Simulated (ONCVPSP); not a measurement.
# F: generating and testing an ONCV potential

Aim: build the potential from the settings below, then test how well it stands in for the atom: other configurations, scattering, ghost states and the plane-wave cutoff that it needs.

Method: ONCVPSP 4.0.1.1 (patched build), PBEsol, scalar-relativistic.

## Step 1: The design

The settings as typed:

```
element                 : fluorine (F, Z = 9)
type                    : optimised norm-conserving Vanderbilt (ONCV)
frozen core             : [He]
valence charge          : 7
reference configuration : 2s2 2p5
partial waves           : 2s: rc 0.85 bohr, ncon 4, nbas 9, qcut 6.9 1/bohr, 2 projectors, debl 0.6 Ha; 2p: rc 1.25 bohr, ncon 4, nbas 8, qcut 11 1/bohr, 2 projectors, debl 1 Ha; d scattering state at 0.34 Ha: rc 1.25 bohr, ncon 4, nbas 9, qcut 8.4 1/bohr, 2 projectors, debl 0.5 Ha
local potential         : polynomial inside 0.65 bohr (lpopt 5, dvloc0 4 Ha)
core correction         : Teter function fitted to the true core (icmod 2), fcfact 0.15
```

## Step 2: The generation run

F.dat reads:

```
# ATOM AND REFERENCE CONFIGURATION
# atsym  z   nc   nv     iexc    psfile
  F 9.00    1    2  -116133      upf
#
#   n    l    f
    1    0    2.00
    2    0    2.00
    2    1    5.00
#
# PSEUDOPOTENTIAL AND OPTIMIZATION
# lmax
    2
#
#   l,   rc,      ep,       ncon, nbas, qcut
    0    0.85    0.00    4    9    6.90
    1    1.25    0.00    4    8   11.00
    2    1.25    0.34    4    9    8.40
#
# LOCAL POTENTIAL
# lloc, lpopt,  rc(5),   dvloc0
    4    5    0.65    4.00
#
# VANDERBILT-KLEINMAN-BYLANDER PROJECTORs
# l, nproj, debl
    0    2    0.60
    1    2    1.00
    2    2    0.50
#
# MODEL CORE CHARGE
# icmod, fcfact, rcfact
    2    0.15    0.95
#
# LOG DERIVATIVE ANALYSIS
# epsh1, epsh2, depsh
   -3.00    5.00    0.02
#
# OUTPUT GRID
# rlmax, drl
    6.00    0.01
#
# TEST CONFIGURATIONS
# ncnf
    4
# nvcnf
#   n    l    f
    2
    2    0    2.00
    2    1    4.00
#
    2
    2    0    2.00
    2    1    3.00
#
    2
    2    0    2.00
    2    1    2.00
#
    2
    2    0    2.00
    2    1    1.00
#
```

Started as:

```sh
oncvpsp.x < F.dat > F.out
```

The output, F.out (without the consistency checks and plot data):

```text
ONCVPSP  (Optimized Norm-Conservinng Vanderbilt PSeudopotential)
scalar-relativistic version 4.0.1.1, modified

#   n    l    f        energy (Ha)
    1    0    2.00    -2.4297297E+01
    2    0    2.00    -1.0922101E+00
    2    1    5.00    -4.0614829E-01

Reference configufation results
  iterations    20
  all-electron total energy (Ha)   -9.94479506D+01

Begin loop to  construct optimized pseudo wave functions
and semi-local pseudopoentials for all angular momenta

WARNING wellstate: negative energy specified for n= 3 l=  0
WARNING scattering state with energy  0.25000000
WARNING will be used for the first projector

   Wellstate for l =  0  n =  3
     eigenvalue =   0.2500
     asymptotic potential =   0.7500
     half-point radius =  4.6957

Calculating optimized projector #   1

 for l=   0

    Fraction of norm inside rc  0.427896
    Optimizing pswf for qcut=   6.92 a_B^-1,  ecut=  23.96 Ha
    Residual kinetic energy error=  9.31D-03 Ha

    Energy error per electron        Cutoff
         Ha          eV             Ha
         0.01000     0.27211       23.50
         0.00100     0.02721      193.98
         0.00010     0.00272      326.84
         0.00001     0.00027      424.71

Calculating optimized projector #   2

 for l=   0

    Fraction of norm inside rc  0.042830
    Optimizing pswf for qcut=   6.92 a_B^-1,  ecut=  23.96 Ha
    Residual kinetic energy error=  1.35D-03 Ha

    Energy error per electron        Cutoff
         Ha          eV             Ha
         0.01000     0.27211        5.46
         0.00100     0.02721       25.85
         0.00010     0.00272      117.44
         0.00001     0.00027      405.30

   Wellstate for l =  1  n =  3
     eigenvalue =   0.5939
     asymptotic potential =   1.0939
     half-point radius =  3.6840

Calculating optimized projector #   1

 for l=   1

    Fraction of norm inside rc  0.677547
    Optimizing pswf for qcut=  11.01 a_B^-1,  ecut=  60.65 Ha
    Residual kinetic energy error=  1.76D-06 Ha

    Energy error per electron        Cutoff
         Ha          eV             Ha
         0.01000     0.27211       33.67
         0.00100     0.02721       43.01
         0.00010     0.00272       50.42
         0.00001     0.00027       56.24

Calculating optimized projector #   2

 for l=   1

    Fraction of norm inside rc  0.108957
    Optimizing pswf for qcut=  11.01 a_B^-1,  ecut=  60.65 Ha
    Residual kinetic energy error=  1.31D-06 Ha

    Energy error per electron        Cutoff
         Ha          eV             Ha
         0.01000     0.27211       29.22
         0.00100     0.02721       40.25
         0.00010     0.00272       48.84
         0.00001     0.00027       55.59

   Wellstate for l =  2  n =  3
     eigenvalue =   0.3400
     asymptotic potential =   0.8400
     half-point radius =  7.1586

   Wellstate for l =  2  n =  4
     eigenvalue =   0.8400
     asymptotic potential =   1.3400
     half-point radius =  6.3880

Calculating optimized projector #   1

 for l=   2

    Fraction of norm inside rc  0.002590
    Optimizing pswf for qcut=   8.40 a_B^-1,  ecut=  35.30 Ha
    Residual kinetic energy error=  1.98D-07 Ha

    Energy error per electron        Cutoff
         Ha          eV             Ha
         0.01000     0.27211        1.07
         0.00100     0.02721        4.28
         0.00010     0.00272       12.37
         0.00001     0.00027       21.90

Calculating optimized projector #   2

 for l=   2

    Fraction of norm inside rc  0.014903
    Optimizing pswf for qcut=   8.40 a_B^-1,  ecut=  35.30 Ha
    Residual kinetic energy error=  1.47D-06 Ha

    Energy error per electron        Cutoff
         Ha          eV             Ha
         0.01000     0.27211        3.75
         0.00100     0.02721       11.23
         0.00010     0.00272       21.04
         0.00001     0.00027       29.38

Construct Vanderbilt / Kleinmman-Bylander projectors

B matrix Hermiticity error, ll=   0
   1   2    6.2321E-05

  Orthonormal projector coefficients  1.0540E+02  6.7783E+00

B matrix Hermiticity error, ll=   1
   1   2    5.3324E-05

  Orthonormal projector coefficients -4.8829E+00 -1.1820E+00

B matrix Hermiticity error, ll=   2
   1   2    3.1331E-07

  Orthonormal projector coefficients -1.2133E+01 -7.5459E-01

Model core correction analysis
  based on d2Exc/dn_idn_j

d2excae - all-electron derivatives

   -5.397148D-02   -4.678444D-02
   -4.678586D-02   -4.581558D-02

d2excps - pseudofunction derivatives with no core correction

   -5.380494D-02   -4.885840D-02
   -4.885954D-02   -4.728896D-02

rms 2nd derivative error    1.643166E-03

amplitude prefactor, scale prefactor
    3.8347    1.4117

d2excps - pseudofunction derivatives with core correction

   -5.146760D-02   -4.787687D-02
   -4.787741D-02   -4.651169D-02

rms 2nd derivative error    1.511527E-03

Pseudoatom total energy  -23.942092

Diagnostic tests using Vanderbilt-Kleinman-Bylander pseudopotentials
  1 or more projectors used as specified by nproj input data

   l    rcore       rmatch      e in        delta e   norm test  slope test

   0   0.8532584   0.8791652  -1.0922101  -0.0000268   1.0000633   1.0001168
   0   0.8532584   0.8791652   0.2500000   0.0000019   1.0001818   1.0001818

   1   1.2512710   1.2892623  -0.4061483  -0.0000054   1.0000502   1.0000635
   1   1.2512710   1.2892623   0.5938517  -0.0000018   1.0001221   1.0001221

   2   1.2512710   1.2892623   0.3400000   0.0000131   1.0000423   1.0000423
   2   1.2512710   1.2892623   0.8400000   0.0000190   1.0000511   1.0000511

 Testing for bound ghosts
   n   l    E NL Schr. Eq   E Basis Diag.   E Cutoff

   1   0       -1.092237       -1.059975    477.04

   2   1       -0.406154       -0.399246    192.93

 Testing for highly-localized positive-energy ghosts
       l    <radius>/rc     E Basis Diag.   E Cutoff

       0        0.754254      443.623778    477.04  WARNING - GHOST(+)

Test configuration 0

   n   l     f        eae           eps        diff
   1   0  2.0000  -24.29729709
   2   0  2.0000   -1.09221012   -1.09223691   -2.68D-05
   2   1  5.0000   -0.40614829   -0.40615366   -5.36D-06

    Total energies and differences
      AE_ref= -9.94479506D+01  AE_tst= -9.94479506D+01  dif=  0.00D+00
      PS_ref= -2.39420919D+01  PS_tst= -2.39420919D+01  dif=  4.97D-14
      PSP excitation error= -4.97D-14

Test configuration 1

   n   l     f        eae           eps        diff
   1   0  2.0000  -25.05871057
   2   0  2.0000   -1.73391728   -1.73450501   -5.88D-04
   2   1  4.0000   -1.03707069   -1.03520414    1.87D-03

    Total energies and differences
      AE_ref= -9.94479506D+01  AE_tst= -9.87380723D+01  dif=  7.10D-01
      PS_ref= -2.39420919D+01  PS_tst= -2.32328372D+01  dif=  7.09D-01
      PSP excitation error=  6.24D-04

Test configuration 2

   n   l     f        eae           eps        diff
   1   0  2.0000  -26.01773783
   2   0  2.0000   -2.48991970   -2.48962935    2.90D-04
   2   1  3.0000   -1.79621314   -1.78767232    8.54D-03

    Total energies and differences
      AE_ref= -9.94479506D+01  AE_tst= -9.73313756D+01  dif=  2.12D+00
      PS_ref= -2.39420919D+01  PS_tst= -2.18307288D+01  dif=  2.11D+00
      PSP excitation error=  5.21D-03

Test configuration 3

   n   l     f        eae           eps        diff
   1   0  2.0000  -27.15917811
   2   0  2.0000   -3.34176194   -3.33707444    4.69D-03
   2   1  2.0000   -2.66750771   -2.64354898    2.40D-02

    Total energies and differences
      AE_ref= -9.94479506D+01  AE_tst= -9.51084546D+01  dif=  4.34D+00
      PS_ref= -2.39420919D+01  PS_tst= -1.96230517D+01  dif=  4.32D+00
      PSP excitation error=  2.05D-02

Test configuration 4

   n   l     f        eae           eps        diff
   1   0  2.0000  -28.47342717
   2   0  2.0000   -4.27706586   -4.26158604    1.55D-02
   2   1  1.0000   -3.63943987   -3.58616944    5.33D-02

    Total energies and differences
      AE_ref= -9.94479506D+01  AE_tst= -9.19629854D+01  dif=  7.48D+00
      PS_ref= -2.39420919D+01  PS_tst= -1.65146715D+01  dif=  7.43D+00
      PSP excitation error=  5.75D-02
```

Run time: 4.3 s. Hardware: 1 thread of Neoverse-V1, shared host.

The projector energies used in the s channel were -1.092, 0.250 Ha; the program set a typed value aside.

Partial waves on a coarse radial grid (AE all-electron, PS pseudo):

```
r (bohr)   2p AE   2p PS    2s AE   2s PS
   0.062  0.0626  0.0254  -0.4187  0.0980
   0.125  0.1955  0.0995  -0.4134  0.2014
   0.188  0.3454  0.2127  -0.2222  0.3052
   0.250  0.4846  0.3486   0.0251  0.4039
   0.312  0.6050  0.4932   0.2709  0.5023
   0.375  0.7048  0.6335   0.4913  0.6040
   0.438  0.7819  0.7548   0.6715  0.7009
   0.500  0.8370  0.8473   0.8077  0.7847
   0.562  0.8741  0.9103   0.9060  0.8600
   0.625  0.8959  0.9452   0.9719  0.9316
   0.688  0.9046  0.9551   1.0091  0.9895
   0.750  0.9029  0.9466   1.0230  1.0186
   0.812  0.8931  0.9261   1.0193  1.0191
   0.875  0.8769  0.8984   1.0015  1.0014
   0.938  0.8558  0.8677   0.9732  0.9732
   1.000  0.8315  0.8370   0.9381  0.9380
   1.062  0.8049  0.8068   0.8979  0.8979
   1.125  0.7762  0.7765   0.8538  0.8538
   1.188  0.7464  0.7464   0.8079  0.8078
   1.250  0.7167  0.7166   0.7620  0.7619
   1.312  0.6868  0.6867   0.7162  0.7162
   1.375  0.6566  0.6566   0.6705  0.6705
   1.438  0.6269  0.6269   0.6261  0.6261
   1.500  0.5983  0.5982   0.5840  0.5839
   1.562  0.5703  0.5703   0.5436  0.5436
   1.625  0.5428  0.5428   0.5046  0.5046
```

Densities times 4π (e/bohr³); a dash where the program caps the true core:

```
r (bohr)  pseudo valence  true core  model core
   0.062           5.831          –        67.6
   0.188           11.67          –       42.09
   0.312           17.67      24.32       15.81
   0.438           19.97      3.037       3.036
   0.562            17.8     0.4087       0.216
   0.688           13.78    0.05473   0.0001307
   0.812           9.655   0.007716    0.001056
   0.938           6.432   0.001076   6.057e-06
   1.062           4.316   0.000158   4.294e-05
   1.188           2.899  2.283e-05   2.359e-06
   1.312           1.966  3.435e-06   3.451e-06
   1.438            1.33  5.376e-07           0
   1.562          0.9091      1e-07           0
```

## Step 3: The configuration tests of the same run

Excitation and ionisation energies from 2s2 2p5, with the error of the potential.

| valence configuration | charge | ΔE all-electron (eV) | error AE − PS (meV) |
| --- | --- | --- | --- |
| 2s2 2p4 | +1 | 19.317 | +17 |
| 2s2 2p3 | +2 | 57.595 | +142 |
| 2s2 2p2 | +3 | 118.085 | +558 |
| 2s2 2p1 | +4 | 203.675 | +1565 |

## Step 4: Does it scatter like the atom?

Taken from the files of the generation run. The phase is arctan(r·R′/R) of the radial function R, unwrapped, with energies in Ha. A pole is an energy at which the radial function vanishes at the test radius. The pseudo phase is shifted by a multiple of π to meet the all-electron one at the reference energy. Levels narrower than the energy grid can be missing from the poles. The last column is the largest difference on the grid between −0.5 and +0.5 Ha.

```tsv
channel	radius (bohr)	reference (Ha)	poles AE	poles PS	window around the reference with phases within 0.05 rad (Ha)	largest difference near zero (rad)
s	0.86	-1.09	none	none	the whole range	0.000
p	1.27	-0.41	0.77	0.77	the whole range	0.000
d	1.27	0.34	none	none	the whole range	0.000
```

Phases (rad) along the scan:

```
E (Ha)    s AE    s PS    p AE    p PS
 -2.98  -0.142  -0.142   1.017   1.017
 -2.54  -0.357  -0.357   0.917   0.917
 -2.10  -0.558  -0.558   0.755   0.755
 -1.66  -0.732  -0.732   0.464   0.465
 -1.22  -0.876  -0.876  -0.060  -0.060
 -0.78  -0.994  -0.994  -0.701  -0.701
 -0.34  -1.090  -1.090  -1.127  -1.127
  0.10  -1.169  -1.169  -1.364  -1.364
  0.54  -1.234  -1.234  -1.512  -1.512
  0.98  -1.289  -1.289  -1.620  -1.620
  1.42  -1.336  -1.336  -1.712  -1.712
  1.86  -1.376  -1.376  -1.804  -1.804
  2.30  -1.411  -1.411  -1.907  -1.907
  2.74  -1.443  -1.443  -2.041  -2.041
  3.18  -1.471  -1.471  -2.238  -2.237
  3.62  -1.497  -1.497  -2.554  -2.551
  4.06  -1.520  -1.520  -3.039  -3.034
  4.50  -1.542  -1.542  -3.566  -3.559
  4.94  -1.563  -1.563  -3.937  -3.931
```

## Step 5: Plane-wave cutoff and ghosts

Read off the output, the cutoffs (Ha) at which the residual kinetic energy of the hardest occupied pseudo-wave falls to 1 and 0.1 mHa per electron: 194 Ha and 327 Ha.

The program's own ghost test: no bound ghost flagged; GHOST(+) flagged for s at 12071.6 eV.

Cutoff (Ha) at which the first wave of each channel reaches a given error (Ha per electron):

```
  error      s     p     d
1.0e-02   23.5  33.7   1.1
3.2e-03   58.4  38.6   2.1
1.0e-03  194.0  43.0   4.3
3.2e-04  299.2  46.9   7.7
1.0e-04  326.8  50.4  12.4
3.2e-05  347.7  53.3  17.2
1.0e-05  424.7  56.2  21.9
```

## Step 6: What came out

```
                                                quantity                                                         value
  cutoffs for 1 and 0.1 mHa per electron, occupied waves                                             194 Ha and 327 Ha
                                            bound ghosts                                                    none found
                                          GHOST(+) flags  none at low energy (1 near or above the test basis's cutoff)
                            largest test error (AE − PS)                                        +1565 meV, for 2s2 2p1
largest phase difference near zero energy, channels read                                                     0.000 rad
 rms error of d²Exc/dn², without and with the model core                                             1.64 and 1.51 mHa
                 projector energies reset by the program                                           s: -1.092, 0.250 Ha
```

**Reading.** By total energies transferability is poor: the largest error is 1565 meV on 203.7 eV, for 2s2 2p1. That test lies far up in energy; among those under 40 eV, nearer to bonding, the largest error is 17 meV. It counts as very hard, with 194 Ha needed at the looser tolerance. At the looser tolerance the 2s wave is the slowest; 2p needs 43 Ha. It is free of bound ghosts as far as tested. Near zero energy the phases of the channels with partial waves agree within 0.001 rad. All of this concerns the isolated atom, not yet a solid.
